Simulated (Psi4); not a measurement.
# SiHSF2 (SMILES F[SiH](F)[S]) at UM06-D3(0)/6-31++G(d,p) (Cartesian functions), part 2 of 2

Psi4 1.11. Earlier steps stand in the parts before.

### Step 3. The singlet anion at the same level

input.in reads:

```
memory 1600 MB

molecule {
  -1 1
  F     -0.294700    -0.440200     1.515400
  Si     0.087400     0.010000     0.046800
  F      0.080600     1.592500     0.075600
  S     -1.256200    -0.752800    -1.380300
  H      1.432800    -0.483300    -0.298900
  symmetry c1
}

set basis 6-31++G**
set reference uks
set scf_type direct

E, wfn = energy('m06-d3', return_wfn=True)
oeprop(wfn, 'ESP_AT_NUCLEI', 'MULTIPOLE(3)', 'MBIS_CHARGES', 'WIBERG_LOWDIN_INDICES', 'MAYER_INDICES', title='M06-D3')
print_variables()
```

Run with:

```
$ psi4 -i input.in -o input.out -n 1
```

input.out:

```text
Psi4 1.11 release

   => Loading Basis Set <=

    Name: 6-31++G**
    Role: ORBITAL
    Keyword: BASIS

   => M06-D3: Empirical Dispersion <=

        s6 =       1.000000
        s8 =       0.000000
       sr6 =       1.325000
    alpha6 =      14.000000
       sr8 =       1.000000

         ---------------------------------------------------------
                                   SCF
                              UKS Reference
                        1 Threads,   1525 MiB Core
         ---------------------------------------------------------

  ==> Geometry <==

    Molecular point group: c1
    Full point group: C1

    Geometry (in Angstrom), charge = -1, multiplicity = 1:

       Center              X                  Y                   Z               Mass
    ------------   -----------------  -----------------  -----------------  -----------------
         F            0.112982661279    -0.416107626523     1.645728814335    18.998403162730
         SI           0.495082661279     0.034092373477     0.177128814335    27.976926534650
         F            0.488282661279     1.616592373477     0.205928814335    18.998403162730
         S           -0.848517338721    -0.728707626523    -1.249971185665    31.972071174400
         H            1.840482661279    -0.459207626523    -0.168571185665     1.007825032230

  Running in c1 symmetry.

  Rotational constants: A =      0.24102  B =      0.11159  C =      0.08359 [cm^-1]
  Rotational constants: A =   7225.48102  B =   3345.39586  C =   2505.82078 [MHz]
  Nuclear repulsion =  219.048892368938851

  Charge       = -1
  Multiplicity = 1
  Electrons    = 50
  Nalpha       = 25
  Nbeta        = 25

  ==> Algorithm <==

  SCF Algorithm Type is DIRECT.
  DIIS enabled.
  MOM disabled.
  Fractional occupation disabled.
  Guess Type is SAD.
  Energy threshold   = 1.00e-06
  Density threshold  = 1.00e-06
  Integral threshold = 1.00e-12

  ==> Primary Basis <==

  Basis Set: 6-31++G**
    Blend: 6-31++G**
    Number of shells: 40
    Number of basis functions: 90
    Number of Cartesian functions: 90
    Spherical Harmonics?: false
    Max angular momentum: 2

  ==> DFT Potential <==

   => LibXC <=

    Version 7.1.2

   => Composite Functional: M06-D3ZERO2B <=

    Deriv               =              1
    GGA                 =           TRUE
    Meta                =           TRUE

    Exchange Hybrid     =           TRUE
    MP2 Hybrid          =          FALSE

   => Exchange Functionals <=

    1.0000   XC_HYB_MGGA_X_M06

   => Exact (HF) Exchange <=

    0.2700               HF

   => Correlation Functionals <=

    1.0000    XC_MGGA_C_M06

   => LibXC Density Thresholds  <==

    XC_MGGA_C_M06:  1.00E-12
    XC_HYB_MGGA_X_M06:  1.00E-15

   => Molecular Quadrature <=

    Radial Scheme          =       TREUTLER
    Pruning Scheme         =           NONE
    Nuclear Scheme         =       TREUTLER

    Blocking Scheme        =         OCTREE
    BS radius alpha        =              1
    Pruning alpha          =              1
    Radial Points          =             75
    Spherical Points       =            302
    Total Points           =         109773
    Total Blocks           =            900
    Max Points             =            255
    Max Functions          =             88
    Weights Tolerance      =       1.00E-15

   => Loading Basis Set <=

    Name: (6-31++G** AUX)
    Role: JKFIT
    Keyword: DF_BASIS_SCF

  Starting with a DF guess...

  ==> Integral Setup <==

  DFHelper Memory: AOs need 0.036 GiB; user supplied 0.515 GiB.
  SCF_SUBTYPE=INCORE selected. In-core MEM_DF algorithm will be used.
  Using in-core AOs.

  ==> MemDFJK: Density-Fitted J/K Matrices <==

    J tasked:                   Yes
    K tasked:                   Yes
    wK tasked:                   No
    Memory [MiB]:               527
    Algorithm:                 Core
    Schwarz Cutoff:           1E-12
    Mask sparsity (%):       0.6173
    Fitting Condition:        1E-10

   => Auxiliary Basis Set <=

  Basis Set: (6-31++G** AUX)
    Blend: AUG-CC-PVDZ-JKFIT
    Number of shells: 148
    Number of basis functions: 537
    Number of Cartesian functions: 537
    Spherical Harmonics?: false
    Max angular momentum: 3

  Cached 100.0% of DFT collocation blocks in 0.602 [GiB].

  Minimum eigenvalue in the overlap matrix is 8.6227006212E-04.
  Reciprocal condition number of the overlap matrix is 9.9487360740E-05.
    Using symmetric orthogonalization.

  ==> Pre-Iterations <==

  SCF Guess: Superposition of Atomic Densities via on-the-fly atomic UHF (no occupation information).

   -------------------------
    Irrep   Nso     Nmo
   -------------------------
     A         90      90
   -------------------------
    Total      90      90
   -------------------------

  ==> Iterations <==

                           Total Energy        Delta E     RMS |[F,P]|

   @DF-UKS iter SAD:  -887.46869954860529   -8.87469e+02   0.00000e+00
   @DF-UKS iter   1:  -887.88031616080593   -4.11617e-01   7.60741e-03 ADIIS/DIIS
   @DF-UKS iter   2:  -887.43284190978909    4.47474e-01   1.19930e-02 ADIIS/DIIS
   @DF-UKS iter   3:  -888.07809884894482   -6.45257e-01   1.61859e-03 ADIIS/DIIS
   @DF-UKS iter   4:  -888.08889736887522   -1.07985e-02   9.21475e-04 ADIIS/DIIS
   @DF-UKS iter   5:  -888.09253499658769   -3.63763e-03   6.70111e-05 DIIS
   @DF-UKS iter   6:  -888.09255356522078   -1.85686e-05   1.96422e-05 DIIS
   @DF-UKS iter   7:  -888.09255551909609   -1.95388e-06   4.40525e-06 DIIS
   @DF-UKS iter   8:  -888.09255560647955   -8.73835e-08   1.06948e-06 DIIS
   @DF-UKS iter   9:  -888.09255561198643   -5.50688e-09   3.91701e-07 DIIS

  DF guess converged.

[... 10 lines left out ...]
   @UKS iter  10:  -888.09261682410920   -8.88093e+02   3.72211e-06 DIIS
   @UKS iter  11:  -888.09261691588688   -9.17777e-08   1.21504e-06 DIIS
   @UKS iter  12:  -888.09261691669258   -8.05699e-10   1.17624e-06 DIIS
   @UKS iter  13:  -888.09261692346615   -6.77358e-09   1.54288e-07 DIIS
  Energy and wave function converged.
[... 8 lines left out ...]
   @Spin Contamination Metric:  -5.329070518E-14
   @S^2 Expected:                0.000000000E+00
   @S^2 Observed:               -5.329070518E-14
   @S   Expected:                0.000000000E+00
   @S   Observed:                0.000000000E+00
[... 38 lines left out ...]
    Final Occupation by Irrep:
[... 6 lines left out ...]
  @UKS Final Energy:  -888.09261692346615
[... 3 lines left out ...]
    Nuclear Repulsion Energy =            219.0488923689388514
    One-Electron Energy =               -1677.6356970059380274
    Two-Electron Energy =                 620.7931783469631455
    DFT Exchange-Correlation Energy =     -50.2989142058487886
    Empirical Dispersion Energy =          -0.0000764275814010
    VV10 Nonlocal Energy =                  0.0000000000000000
    Total Energy =                       -888.0926169234661529
[... 23 lines left out ...]
 Dipole X            :         -0.0675199            1.1465921            1.0790722
 Dipole Y            :          2.2468525           -1.5814621            0.6653904
 Dipole Z            :          3.1543039           -1.9339232            1.2203807
[... 17 lines left out ...]
 Dipole X            :         -0.0675199            1.1465921            1.0790722
 Dipole Y            :          2.2468525           -1.5814621            0.6653904
 Dipole Z            :          3.1543039           -1.9339232            1.2203807
[... 41 lines left out ...]
  MBIS Dipoles: [e a0]
[... 39 lines left out ...]
  MBIS Valence Charges: (a.u.)
   Center  Symbol  Z     Charge
      1       F    9   -7.866644
      2      SI   14   -3.237953
      3       F    9   -7.866623
      4       S   16   -8.192727
      5       H    1   -1.299000

  Mayer Bond Indices:

  Total Bond Index:
  Irrep: 1 Size: 5 x 5

                 1                   2                   3                   4                   5

    1     0.00000000000000     0.75492423513964     0.00310348171853    -0.15122906041617    -0.03009376909298
    2     0.75492423513964     0.00000000000000     0.75501260090671     1.86677531107858     0.94260785085058
    3     0.00310348171853     0.75501260090671     0.00000000000000    -0.15123087628536    -0.03009760657074
    4    -0.15122906041617     1.86677531107858    -0.15123087628536     0.00000000000000    -0.01009714839177
    5    -0.03009376909298     0.94260785085058    -0.03009760657074    -0.01009714839177     0.00000000000000

  Alpha Contribution:
  Irrep: 1 Size: 5 x 5

                 1                   2                   3                   4                   5

    1     0.00000000000000     0.37746211756973     0.00155174085928    -0.07561453020809    -0.01504688454650
    2     0.37746211756973     0.00000000000000     0.37750630045332     0.93338765553922     0.47130392542535
    3     0.00155174085928     0.37750630045332     0.00000000000000    -0.07561543814267    -0.01504880328537
    4    -0.07561453020809     0.93338765553922    -0.07561543814267     0.00000000000000    -0.00504857419594
    5    -0.01504688454650     0.47130392542535    -0.01504880328537    -0.00504857419594     0.00000000000000

  Beta Contribution:
  Irrep: 1 Size: 5 x 5

                 1                   2                   3                   4                   5

    1     0.00000000000000     0.37746211756991     0.00155174085926    -0.07561453020809    -0.01504688454648
    2     0.37746211756991     0.00000000000000     0.37750630045339     0.93338765553936     0.47130392542523
    3     0.00155174085926     0.37750630045339     0.00000000000000    -0.07561543814270    -0.01504880328537
    4    -0.07561453020809     0.93338765553936    -0.07561543814270     0.00000000000000    -0.00504857419583
    5    -0.01504688454648     0.47130392542523    -0.01504880328537    -0.00504857419583     0.00000000000000

  Atomic Valences:

 #  #
 Irrep: 1
      1:    0.576704887349024
      2:    4.319319997975511
      3:    0.576787599769138
      4:    1.554218225985273
      5:    0.872319326795094

  Wiberg Bond Indices using Orthogonal Lowdin Orbitals:

  Total Bond Index:
  Irrep: 1 Size: 5 x 5

                 1                   2                   3                   4                   5

    1     0.00000000000000     0.97603436082327     0.07888090622007     0.11877473756689     0.05468677708701
    2     0.97603436082327     0.00000000000000     0.98126064975181     1.66864923472071     0.83469604926739
    3     0.07888090622007     0.98126064975181     0.00000000000000     0.11708184971921     0.05527103690913
    4     0.11877473756689     1.66864923472071     0.11708184971921     0.00000000000000     0.08838301566012
    5     0.05468677708701     0.83469604926739     0.05527103690913     0.08838301566012     0.00000000000000

  Alpha Contribution:
  Irrep: 1 Size: 5 x 5

                 1                   2                   3                   4                   5

    1     0.00000000000000     0.48801718041163     0.03944045311004     0.05938736878344     0.02734338854351
    2     0.48801718041163     0.00000000000000     0.49063032487590     0.83432461736035     0.41734802463370
    3     0.03944045311004     0.49063032487590     0.00000000000000     0.05854092485961     0.02763551845457
    4     0.05938736878344     0.83432461736035     0.05854092485961     0.00000000000000     0.04419150783006
    5     0.02734338854351     0.41734802463370     0.02763551845457     0.04419150783006     0.00000000000000

  Beta Contribution:
  Irrep: 1 Size: 5 x 5

                 1                   2                   3                   4                   5

    1     0.00000000000000     0.48801718041164     0.03944045311004     0.05938736878344     0.02734338854351
    2     0.48801718041164     0.00000000000000     0.49063032487591     0.83432461736035     0.41734802463370
    3     0.03944045311004     0.49063032487591     0.00000000000000     0.05854092485961     0.02763551845456
    4     0.05938736878344     0.83432461736035     0.05854092485961     0.00000000000000     0.04419150783006
    5     0.02734338854351     0.41734802463370     0.02763551845456     0.04419150783006     0.00000000000000

  Atomic Valences:

 #  #
 Irrep: 1
      1:    1.228376781697239
      2:    4.460640294563174
      3:    1.232494442600220
      4:    1.992888837666932
      5:    1.033036878923658

  Variable Map:
  ----------------------------------------------------------------------------
  "CURRENT ENERGY"                      =>    -888.092616923466
  "CURRENT REFERENCE ENERGY"            =>    -888.092616923466
  "DD SOLVATION ENERGY"                 =>       0.000000000000
  "DFT FUNCTIONAL TOTAL ENERGY"         =>    -888.092540495885
  "DFT TOTAL ENERGY"                    =>    -888.092616923466
  "DFT VV10 ENERGY"                     =>       0.000000000000
  "DFT XC ENERGY"                       =>     -50.298914205849
  "DISPERSION CORRECTION ENERGY"        =>      -0.000076427581
  "ESP AT CENTER 1"                     =>     -26.713001181717
  "ESP AT CENTER 2"                     =>     -49.334975658092
  "ESP AT CENTER 3"                     =>     -26.712979680242
  "ESP AT CENTER 4"                     =>     -59.451356355560
  "ESP AT CENTER 5"                     =>      -1.288586282004
  "GRID ELECTRONS ALPHA"                =>      24.999977762724
  "GRID ELECTRONS BETA"                 =>      24.999977762724
  "GRID ELECTRONS TOTAL"                =>      49.999955525447
  "M06-D3 DISPERSION CORRECTION ENERGY" =>      -0.000076427581
  "NUCLEAR REPULSION ENERGY"            =>     219.048892368939
  "ONE-ELECTRON ENERGY"                 =>   -1677.635697005938
  "PCM POLARIZATION ENERGY"             =>       0.000000000000
  "PE ENERGY"                           =>       0.000000000000
  "SCF ITERATION ENERGY"                =>    -888.092616923466
  "SCF ITERATIONS"                      =>      13.000000000000
  "SCF TOTAL ENERGY"                    =>    -888.092616923466
  "TWO-ELECTRON ENERGY"                 =>     620.793178346963
  "XC GRID RADIAL POINTS"               =>      75.000000000000
  "XC GRID SPHERICAL POINTS"            =>     302.000000000000
  "XC GRID TOTAL POINTS"                =>  109773.000000000000

  Array Variable Map:
  ----------------------------------------------------------------------------
  "CURRENT DIPOLE"                      =>       1.079072165082 ... 1.220380660594 1 by 3
  "M06-D3 DIPOLE"                       =>       1.079072165082 ... 1.220380660594 1 by 3
  "M06-D3 OCTUPOLE"                     =>      12.218645571285 ... 41.972897190114 1 by 10
  "M06-D3 QUADRUPOLE"                   =>     -33.024484632818 ... -37.074564029161 1 by 6
  "SCF DIPOLE"                          =>       1.079072165082 ... 1.220380660594 1 by 3
  "SCF TOTAL ENERGIES"                  =>    -888.092616824109 ... -888.092616923466 1 by 4

    Psi4 run time: 0:00:17.28
```

Run time: 19 s. Hardware: 1 thread of Intel Xeon 6975P-C (Granite Rapids), shared host; peak memory 0.86 GiB.

Atomic charges (e):

```tsv
atom	MBIS
F1	-0.473
Si2	+1.342
F3	-0.472
S4	-1.098
H5	-0.299
```

### Step 4. Outcome

This closing draws on all 2 parts.

Level: UM06-D3(0)/6-31++G** (Cartesian functions).

| quantity | value |
| --- | --- |
| doublet SiHSF2: total energy | -887.97002 Eh |
| doublet SiHSF2: dipole moment | 1.36 D |
| doublet SiHSF2: HOMO energy (highest over α and β) | -8.02 eV |
| doublet SiHSF2: LUMO energy (lowest over α and β) | -5.50 eV |
| doublet SiHSF2: dispersion energy | -0.20 kJ/mol |
| doublet SiHSF2: ⟨S²⟩ | 0.753 |
| singlet anion: total energy | -888.09262 Eh |
| singlet anion: HOMO energy | -1.13 eV |
| singlet anion: LUMO energy | 2.97 eV |
| singlet anion: HOMO–LUMO gap (to an unbound level, set by the basis) | 4.10 eV |
| singlet anion: dispersion energy | -0.20 kJ/mol |
| vertical electron affinity (to the singlet anion) | 3.336 eV |

**Reading.** At fixed nuclei the extra electron is bound by 3.34 eV (322 kJ/mol).
